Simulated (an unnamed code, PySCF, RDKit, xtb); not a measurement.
# NbN2H3Cl2: which of the isomers drawn lies lowest?, part 2 of 2

A sample of isomers of NbN2H3Cl2 is drawn. Aim: find which of them has the lowest free energy at 298.15 K, then its properties. The sample is small against all isomers, and the most stable one of this formula need not be in it. One structure proposed beforehand is put among the starts (marked given), to see whether the search confirms or beats it.

xtb, the unnamed code and PySCF; isolated molecules.

## Step 12: Putting it together

Energies in kcal/mol from c836a; G adds the thermal terms to the CCSD(T)/def2-SVP energy. The columns left of the relaxed level are at the tight-binding geometries.

| label | SMILES | spin | HF/STO-3G | r2SCAN-D4/def2-SVP | PBE0-D4/def2-SVP | HF/def2-SVP | MP2/def2-SVP | CCSD(T)/def2-SVP | G | share at equilibrium | T1 |
| --- | --- | --- | --- | --- | --- | --- | --- | --- | --- | --- | --- |
| c836a | [NH]=[Nb]([NH2])([Cl])[Cl] | singlet | 0.0 | 0.0 | 0.0 | 0.0 | 0.0 | 0.0 | 0.0 | 100.0 % | 0.020 |
| c781 | [NH2][N][NbH]([Cl])[Cl] ‡ | singlet | 58.6 | 57.9 | 54.0 | 56.2 | 59.8 | 56.7 | 55.2 | < 0.1 % | 0.021 |
| c037 | [NH]=[Nb]([NH2])([Cl])[Cl] | triplet | 64.3 | 82.1 | 64.4 | 35.6 | 93.5 | 70.6 | 66.8 | < 0.1 % | 0.032 |

‡ marks the bonded skeleton alone, with all bonds drawn single: no Lewis structure was assigned that passes a check against the bond lengths.

Lowest found: c836a, `[NH]=[Nb]([NH2])([Cl])[Cl]`, a singlet of point group Cs. Bond lengths: Cl1–Nb5 2.321 Å, Cl2–Nb5 2.321 Å, N3–Nb5 1.728 Å, N4–Nb5 1.939 Å, N3–H6 1.016 Å, N4–H7 1.016 Å, N4–H8 1.020 Å. Angles: Cl1–Nb5–Cl2 112.9°, Cl1–Nb5–N3 110.1°, Cl1–Nb5–N4 110.3°, Cl2–Nb5–N3 110.1°, Cl2–Nb5–N4 110.3°, N3–Nb5–N4 102.6°, Nb5–N3–H6 173.1°, Nb5–N4–H7 127.8°, Nb5–N4–H8 121.7°, H7–N4–H8 110.5°.

```xyz
8

Cl   -1.8797   -0.6313   -1.7999
Cl    1.2281    1.6724   -1.7041
N    -0.8641    1.1390    0.8407
N     0.8280   -1.1242    0.3670
Nb   -0.1876    0.2820   -0.4993
H    -1.3140    1.7163    1.5456
H     0.9260   -1.2978    1.3628
H     1.3554   -1.8133   -0.1688
```

## Step 13: Density, orbitals and dipole (PBE0/def2-TZVPD)

The input, input.yaml:

```yaml
crystal:
  periodic: [false, false, false]
  atoms:
    - symbol: Cl
      position_ang: [-1.879713, -0.631290, -1.799865]
    - symbol: Cl
      position_ang: [1.228115, 1.672357, -1.704111]
    - symbol: "N"
      position_ang: [-0.864141, 1.138952, 0.840701]
    - symbol: N
      position_ang: [0.828025, -1.124198, 0.367015]
    - symbol: Nb
      position_ang: [-0.187615, 0.282035, -0.499307]
    - symbol: H
      position_ang: [-1.314001, 1.716334, 1.545643]
    - symbol: H
      position_ang: [0.926024, -1.297846, 1.362850]
    - symbol: H
      position_ang: [1.355406, -1.813345, -0.168825]
basis:
  gaussian: {orbitals: def2-TZVPD}
hamiltonian: {xc: pbe0}
output: {forces: true, orbitals: {seedname: orbitals}}
```

Started as:

```console
$ dft run input.yaml --threads 2 --pin off --max-ram 5220MiB --events-out events.jsonl --progress --plain --runs-dir runs
```

The log of the run (excerpt; [...] marks lines left out):

```text
Warning: RAYON_NUM_THREADS=2 ignored (pool sized by the plan → 2); use --threads N
Functional definition: PBE0
  name "PBE0"
[...]
1498 factors; their error is unknown
[...]
mean field -29620.56698743 eV, -1088.5357592467 hartree, gradient 9.8e-6 eV, S^2 0.000000; 0 other end points of the search recorded, 0 dependent functions left out
[...]
reference -29620.56704634 eV, -1088.5357614117 hartree; 32, 32 occupied and 201, 201 virtual orbitals, 1498 factors
Total energy: -29620.56704634 eV, -1088.5357614117 hartree
Atom 0 at    -1.879713    -0.631290    -1.799865 Å, force     0.092533     0.057811     0.070776 eV/Å
Atom 1 at     1.228115     1.672357    -1.704111 Å, force    -0.084946    -0.073706     0.065375 eV/Å
Atom 2 at    -0.864141     1.138952     0.840701 Å, force    -0.176556     0.225602     0.299493 eV/Å
Atom 3 at     0.828025    -1.124198     0.367015 Å, force     0.231864    -0.320657     0.190553 eV/Å
Atom 4 at    -0.187615     0.282035    -0.499307 Å, force     0.007754     0.001346    -0.286425 eV/Å
Atom 5 at    -1.314001     1.716334     1.545643 Å, force     0.115863    -0.148485    -0.183638 eV/Å
Atom 6 at     0.926024    -1.297846     1.362850 Å, force    -0.043134     0.070383    -0.293146 eV/Å
Atom 7 at     1.355406    -1.813345    -0.168825 Å, force    -0.143379     0.187706     0.137011 eV/Å
Dipole moment:     0.197555    -0.289639     0.554775 e Å
```

Run time: 12 s. Hardware: 2 threads of Arm Neoverse V1, shared host; peak memory 0.74 GiB.

## Step 14: Frequencies after a tight-binding relaxation (GFN2-xTB)

The input, start.xyz:

```xyz
8
c836a
Cl    -1.879713    -0.631290    -1.799865
Cl     1.228115     1.672357    -1.704111
N     -0.864141     1.138952     0.840701
N      0.828025    -1.124198     0.367015
Nb    -0.187615     0.282035    -0.499307
H     -1.314001     1.716334     1.545643
H      0.926024    -1.297846     1.362850
H      1.355406    -1.813345    -0.168825
```

Started as:

```console
$ xtb start.xyz --gfn 2 --ohess tight
```

The log of the run (excerpt; [...] marks lines left out):

```text
* xtb version 6.7.1
[...]
          :  # basis functions                  41          :
[...]
          :  # electrons                        32          :
[...]
          :  Hamiltonian                  GFN2-xTB          :
[...]
          :  net charge                          0          :
          :  unpaired electrons                  0          :
[...]
   *** convergence criteria satisfied after 37 iterations ***
[...]
   *** GEOMETRY OPTIMIZATION CONVERGED AFTER 7 ITERATIONS ***
[...]
   *** convergence criteria satisfied after 3 iterations ***
[...]
         ::                     SUMMARY                     ::
         :::::::::::::::::::::::::::::::::::::::::::::::::::::
         :: total energy             -18.434352206922 Eh    ::
         :: gradient norm              0.000477905549 Eh/a0 ::
         :: HOMO-LUMO gap              3.306537832576 eV    ::
         ::.................................................::
         :: SCC energy               -18.535785192048 Eh    ::
         :: -> isotropic ES            0.037989404056 Eh    ::
         :: -> anisotropic ES         -0.000239963052 Eh    ::
         :: -> anisotropic XC         -0.005087025506 Eh    ::
         :: -> dispersion             -0.006703321158 Eh    ::
         :: repulsion energy           0.101432985127 Eh    ::
         :: add. restraining           0.000000000000 Eh    ::
         :: total charge              -0.000000000000 e     ::
         :::::::::::::::::::::::::::::::::::::::::::::::::::::
[...]
        16        2.0000           -0.4119460             -11.2096 (HOMO)
        17                         -0.2904344              -7.9031 (LUMO)
[...]
     #   Z          covCN         q      C6AA      α(0)
     1  17          0.768    -0.167   104.220    15.616
     2  17          0.768    -0.168   104.242    15.618
     3   7          1.643    -0.282    27.872     7.786
     4   7          2.502    -0.320    28.281     7.898
     5  41          3.120     0.306   356.661    39.761
     6   1          0.861     0.228     0.976     1.547
     7   1          0.863     0.208     1.068     1.618
     8   1          0.872     0.196     1.127     1.662
[...]
          | TOTAL ENERGY              -18.434352206561 Eh   |
          | TOTAL ENTHALPY            -18.386548341430 Eh   |
          | TOTAL FREE ENERGY         -18.430104392374 Eh   |
          | GRADIENT NORM               0.000477078022 Eh/α |
[...]
```

## Step 15: Electronic excitations (TD-PBE0/def2-SVPD)

An in-house driver calls PySCF's response routines at TD-PBE0/def2-SVPD; it has no typed input.

The log of the run:

```text
coarse grid: 38464 points
cycle   1  E = -1085.4390969733  dE = -4.365e+00  |g| = 3.331e+00  |ddm| = 6.661e+00
cycle   2  E = -1081.5469095144  dE =  3.892e+00  |g| = 5.101e+00  |ddm| = 9.502e+00
cycle   3  E = -1087.8158160776  dE = -6.269e+00  |g| = 1.025e+00  |ddm| = 7.474e+00
cycle   4  E = -1088.0459255810  dE = -2.301e-01  |g| = 4.818e-01  |ddm| = 1.497e+00
cycle   5  E = -1088.0919607225  dE = -4.604e-02  |g| = 1.635e-01  |ddm| = 5.377e-01
cycle   6  E = -1088.0978185375  dE = -5.858e-03  |g| = 5.320e-02  |ddm| = 2.136e-01
cycle   7  E = -1088.0984039601  dE = -5.854e-04  |g| = 3.019e-02  |ddm| = 7.869e-02
cycle   8  E = -1088.0986093890  dE = -2.054e-04  |g| = 2.916e-03  |ddm| = 2.482e-02
cycle   9  E = -1088.0986116156  dE = -2.227e-06  |g| = 6.463e-04  |ddm| = 4.892e-03
final grid: 76000 points
cycle  10  E = -1088.0985804031  dE =  4.109e-07  |g| = 1.554e-03  |ddm| = 3.193e-03
cycle  11  E = -1088.0985755373  dE =  4.866e-06  |g| = 4.832e-03  |ddm| = 5.151e-03
cycle  12  E = -1088.0985809642  dE = -5.427e-06  |g| = 2.295e-04  |ddm| = 3.946e-03
cycle  13  E = -1088.0985809764  dE = -1.227e-08  |g| = 6.738e-05  |ddm| = 2.742e-04
cycle  14  E = -1088.0985809776  dE = -1.182e-09  |g| = 1.293e-05  |ddm| = 7.840e-05
cycle  15  E = -1088.0985809777  dE = -3.638e-11  |g| = 6.212e-06  |ddm| = 1.721e-05
converged SCF energy = -1088.0985809777

Static polarisability (au): isotropic 86.256, principal 81.707 87.201 89.861

Singlet excitations
state   eV       nm        f      main configurations
  1   4.6055    269.2   0.00267   H->L 0.94
  2   4.9161    252.2   0.01554   H-1->L 0.94
  3   5.0779    244.2   0.00250   H-2->L 0.67, H->L+1 0.29
  4   5.2890    234.4   0.01257   H->L+1 0.61, H-2->L 0.24
  5   5.4263    228.5   0.00063   H-2->L+1 0.92
  6   5.7852    214.3   0.01257   H-4->L 0.80, H-1->L+1 0.16
  7   5.8751    211.0   0.00030   H->L+2 0.66, H-3->L 0.25
  8   5.8902    210.5   0.05905   H-1->L+1 0.61, H-4->L 0.15

Triplet excitations (Tamm-Dancoff, eV): 4.2908 4.3296 4.5029
```

The roots found:

| excited state | energy (eV) | strength |
| --- | --- | --- |
| 1 | 4.606 | 0.0027 |
| 2 | 4.916 | 0.0155 |
| 3 | 5.078 | 0.0025 |
| 4 | 5.289 | 0.0126 |
| 5 | 5.426 | 0.0006 |
| 6 | 5.785 | 0.0126 |
| 7 | 5.875 | 0.0003 |
| 8 | 5.890 | 0.0590 |

## Step 16: The cation at the same geometry (PBE0/def2-TZVPD)

input.yaml: that of step 13 with these lines changed.

```diff
@@ -1 +1,4 @@
+basis:
+  gaussian:
+    orbitals: def2-TZVPD
 crystal:
@@ -7,3 +10,3 @@
       position_ang: [1.228115, 1.672357, -1.704111]
-    - symbol: "N"
+    - symbol: N
       position_ang: [-0.864141, 1.138952, 0.840701]
@@ -19,5 +22,7 @@
       position_ang: [1.355406, -1.813345, -0.168825]
-basis:
-  gaussian: {orbitals: def2-TZVPD}
-hamiltonian: {xc: pbe0}
-output: {forces: true, orbitals: {seedname: orbitals}}
+total_charge: 1
+magnetization:
+  spin_polarized: true
+  initial_magnetization: 1
+hamiltonian:
+  xc: {name: PBE0}
```

Started as:

```console
$ dft run input.yaml --threads 2 --pin off --max-ram 5220MiB --events-out events.jsonl --progress --plain --runs-dir runs
```

The log of the run:

```text
Warning: RAYON_NUM_THREADS=2 ignored (pool sized by the plan → 2); use --threads N
Functional definition: PBE0
  name "PBE0"
  parameter a = 0.25
  parameter kappa = 0.804
  parameter beta = 0.06672455060314922
  exchange = (1 - a)*pbe_x(kappa = kappa, mu = beta*pi^2/3) + a*exact_x
  correlation = pbe_c(beta = beta)
1498 factors; their error is unknown
mean field evaluation 1: about -29585.4553 eV, gradient 7.9e1 eV
mean field evaluation 2: about -29422.8369 eV, gradient 1.8e2 eV
mean field evaluation 4: about -29606.1376 eV, gradient 2.9e1 eV
mean field evaluation 8: about -29610.2689 eV, gradient 2.5e0 eV
mean field evaluation 16: about -29610.3905 eV, gradient 5.5e-1 eV
mean field evaluation 32: about -29607.7335 eV, gradient 2.2e1 eV
mean field -29610.48560330 eV, -1088.1652752132 hartree, gradient 4.5e-6 eV, S^2 0.772653; 7 other end points of the search recorded, 0 dependent functions left out
reference -29610.48564783 eV, -1088.1652768497 hartree; 32, 31 occupied and 201, 202 virtual orbitals, 1498 factors
Total energy: -29610.48564783 eV, -1088.1652768497 hartree
```

Wall time 64 s (2 threads of Arm Neoverse V1, shared host); peak memory 1.3 GiB.

Difference from the parent: 10.08 eV.

## Step 17: The anion at the same geometry (PBE0/def2-TZVPD)

input.yaml: that of step 16 with these lines changed.

```diff
@@ -1,4 +1 @@
-basis:
-  gaussian:
-    orbitals: def2-TZVPD
 crystal:
@@ -22,7 +19,7 @@
       position_ang: [1.355406, -1.813345, -0.168825]
-total_charge: 1
-magnetization:
-  spin_polarized: true
-  initial_magnetization: 1
-hamiltonian:
-  xc: {name: PBE0}
+basis:
+  gaussian: {orbitals: def2-TZVPD}
+total_charge: -1
+magnetization: {spin_polarized: true, initial_magnetization: 1}
+hamiltonian: {xc: pbe0}
+scf: {lower_state_search: off}
```

Started as:

```console
$ dft run input.yaml --threads 2 --pin off --max-ram 5220MiB --events-out events.jsonl --progress --plain --runs-dir runs
```

The log of the run (excerpt; [...] marks lines left out):

```text
Warning: RAYON_NUM_THREADS=2 ignored (pool sized by the plan → 2); use --threads N
Functional definition: PBE0
  name "PBE0"
[...]
1498 factors; their error is unknown
[...]
mean field -29620.98417381 eV, -1088.5510905635 hartree, gradient 5.3e-6 eV, S^2 0.754188; 0 other end points of the search recorded, 0 dependent functions left out
reference -29620.98423022 eV, -1088.5510926363 hartree; 33, 32 occupied and 200, 201 virtual orbitals, 1498 factors
Total energy: -29620.98423022 eV, -1088.5510926363 hartree
Checks for a lower state left out: stability, starts, cluster_reference, orbital_swaps, neighbouring_geometries, increment
```

Wall time 16 s (2 threads of Arm Neoverse V1, shared host); peak memory 0.81 GiB.

Parent less the species with the added electron: 0.42 eV.

## Step 18: The triplet at the same geometry (PBE0/def2-TZVPD)

The input, input.yaml:

```yaml
crystal:
  periodic: [false, false, false]
  atoms:
    - {symbol: Cl, position_ang: [-1.879713, -0.631290, -1.799865]}
    - {symbol: Cl, position_ang: [1.228115, 1.672357, -1.704111]}
    - {symbol: N, position_ang: [-0.864141, 1.138952, 0.840701]}
    - {symbol: N, position_ang: [0.828025, -1.124198, 0.367015]}
    - {symbol: Nb, position_ang: [-0.187615, 0.282035, -0.499307]}
    - {symbol: H, position_ang: [-1.314001, 1.716334, 1.545643]}
    - {symbol: H, position_ang: [0.926024, -1.297846, 1.362850]}
    - {symbol: H, position_ang: [1.355406, -1.813345, -0.168825]}
basis:
  gaussian:
    orbitals: def2-TZVPD
magnetization:
  spin_polarized: true
  initial_magnetization: 2
hamiltonian:
  xc: {name: PBE0}
```

Started as:

```console
$ dft run input.yaml --threads 2 --pin off --max-ram 5220MiB --events-out events.jsonl --progress --plain --runs-dir runs
```

The log of the run:

```text
Warning: RAYON_NUM_THREADS=2 ignored (pool sized by the plan → 2); use --threads N
Functional definition: PBE0
  name "PBE0"
  parameter a = 0.25
  parameter kappa = 0.804
  parameter beta = 0.06672455060314922
  exchange = (1 - a)*pbe_x(kappa = kappa, mu = beta*pi^2/3) + a*exact_x
  correlation = pbe_c(beta = beta)
1498 factors; their error is unknown
mean field evaluation 1: about -29596.8303 eV, gradient 6.8e1 eV
mean field evaluation 2: about -29480.8497 eV, gradient 1.5e2 eV
mean field evaluation 4: about -29611.4751 eV, gradient 3.3e1 eV
mean field evaluation 8: about -29616.2649 eV, gradient 3.2e0 eV
mean field evaluation 16: about -29616.4930 eV, gradient 2.3e-1 eV
mean field evaluation 32: about -29616.4932 eV, gradient 6.8e-4 eV
mean field evaluation 64: about -29616.4578 eV, gradient 2.5e-1 eV
mean field -29616.49315967 eV, -1088.3860488376 hartree, gradient 9.6e-6 eV, S^2 2.011062; 6 other end points of the search recorded, 0 dependent functions left out
reference -29616.49322224 eV, -1088.3860511371 hartree; 33, 31 occupied and 200, 202 virtual orbitals, 1498 factors
Total energy: -29616.49322224 eV, -1088.3860511371 hartree
```

Wall time 78 s (2 threads of Arm Neoverse V1, shared host); peak memory 1.3 GiB.

It lies 4.07 eV above the singlet.

## Step 19: What came out

What follows sums up all 2 parts.

```
                                                   quantity                                                                  value
                                     lowest structure found                                [NH]=[Nb]([NH2])([Cl])[Cl], singlet, Cs
                                              next finalist          [NH2][N][NbH]([Cl])[Cl] ‡, singlet, 55.2 kcal/mol higher in G
                  share at equilibrium, among the finalists                                                                100.0 %
                                                     funnel  8 starts, 5 minima at GFN2-xTB, 4 screening runs, 3 relaxed, 3 ranked
harmonic wavenumbers, lowest and highest (PBE0-D4/def2-SVP)                                                      103 and 3679 cm⁻¹
                        rotational constants, same geometry                                         0.07739, 0.05027, 0.04078 cm⁻¹
                            dipole moment (PBE0/def2-TZVPD)                                                                 3.15 D
                              HOMO energy (PBE0/def2-TZVPD)                                                               -8.34 eV
                              LUMO energy (PBE0/def2-TZVPD)                                                               -2.06 eV
                            HOMO–LUMO gap (PBE0/def2-TZVPD)                                                                6.28 eV
                      lowest excitation (TD-PBE0/def2-SVPD)                                                    4.61 eV (f = 0.003)
               strongest of the states computed, same level                                                    5.89 eV (f = 0.059)
        lowest triplet excitation, same level, Tamm-Dancoff                                                                4.29 eV
                                 vertical ionisation energy                                                               10.08 eV
                                 vertical electron affinity                                                                0.42 eV
                              vertical triplet less singlet                                                               +4.07 eV
```

What this shows: `[NH]=[Nb]([NH2])([Cl])[Cl]` comes out lowest. The margin of 55.2 kcal/mol over the next finalist is beyond the usual error of the last level; it says nothing of structures that weren't ranked. HF/STO-3G, r2SCAN-D4/def2-SVP, PBE0-D4/def2-SVP, HF/def2-SVP and MP2/def2-SVP already put its bonding pattern lowest among the structures in one piece. Spin-orbit coupling, which matters for elements this heavy, is left out. The structure proposed beforehand is the winner. The search is not exhaustive (a finite list of starts, one conformer a finalist), so a lower isomer can't be ruled out. Only 1 drawn pattern was tried, so whole families of isomers are missing, and the result ranks this sample alone. The lowest isomer need not be the one that is made and kept in a bottle, which depends on barriers.

‡ marks the bonded skeleton alone, with all bonds drawn single: no Lewis structure was assigned that passes a check against the bond lengths.
